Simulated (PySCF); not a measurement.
# C6N6Ni ([Ni(CN)6]2-): the cost of one run

Computed with PySCF 2.14.0 and routines of our own; the level stands in each step. Atoms count from 0.

### Step 1. The system as given

13 atoms, charge -2, states of the metal's open shell are computed; geometry from: model geometry, bond lengths from ionic radii.

### Step 2. Ligand-field states: state-averaged CASSCF in water

What the job is given:

```
{"job": {"kind": "lf", "basis": {"metal": "x2c-TZVPall", "ligand": "x2c-SVPall"}, "nevpt": true, "solvent": "water"}, "charge": -2, "metal": "Ni", "open_shell": "d6"}
Ni     0.000000     0.000000     0.000000
C      1.329361    -0.767507     1.085419
N      2.153140    -1.243116     1.758032
C      0.000000     1.535013     1.085419
N      0.000000     2.486232     1.758032
C     -1.329361    -0.767507     1.085419
N     -2.153140    -1.243116     1.758032
C      1.329361     0.767507    -1.085419
N      2.153140     1.243116    -1.758032
C     -1.329361     0.767507    -1.085419
N     -2.153140     1.243116    -1.758032
C     -0.000000    -1.535013    -1.085419
N     -0.000000    -2.486232    -1.758032
```

Method: state-averaged CASSCF of the metal d shell, SC-NEVPT2 on the averaged canonical orbitals, state-interaction spin-orbit coupling.

Started as:

```bash
OMP_NUM_THREADS=1 python lf_run.py task.json out
```

One launch serves the whole session: the jobs run in the order shown.

Q: Estimate the wall time and peak memory of this first job on 1 thread of Arm Neoverse V2, shared host.

About 37 s, with a peak of 0.6 GiB.
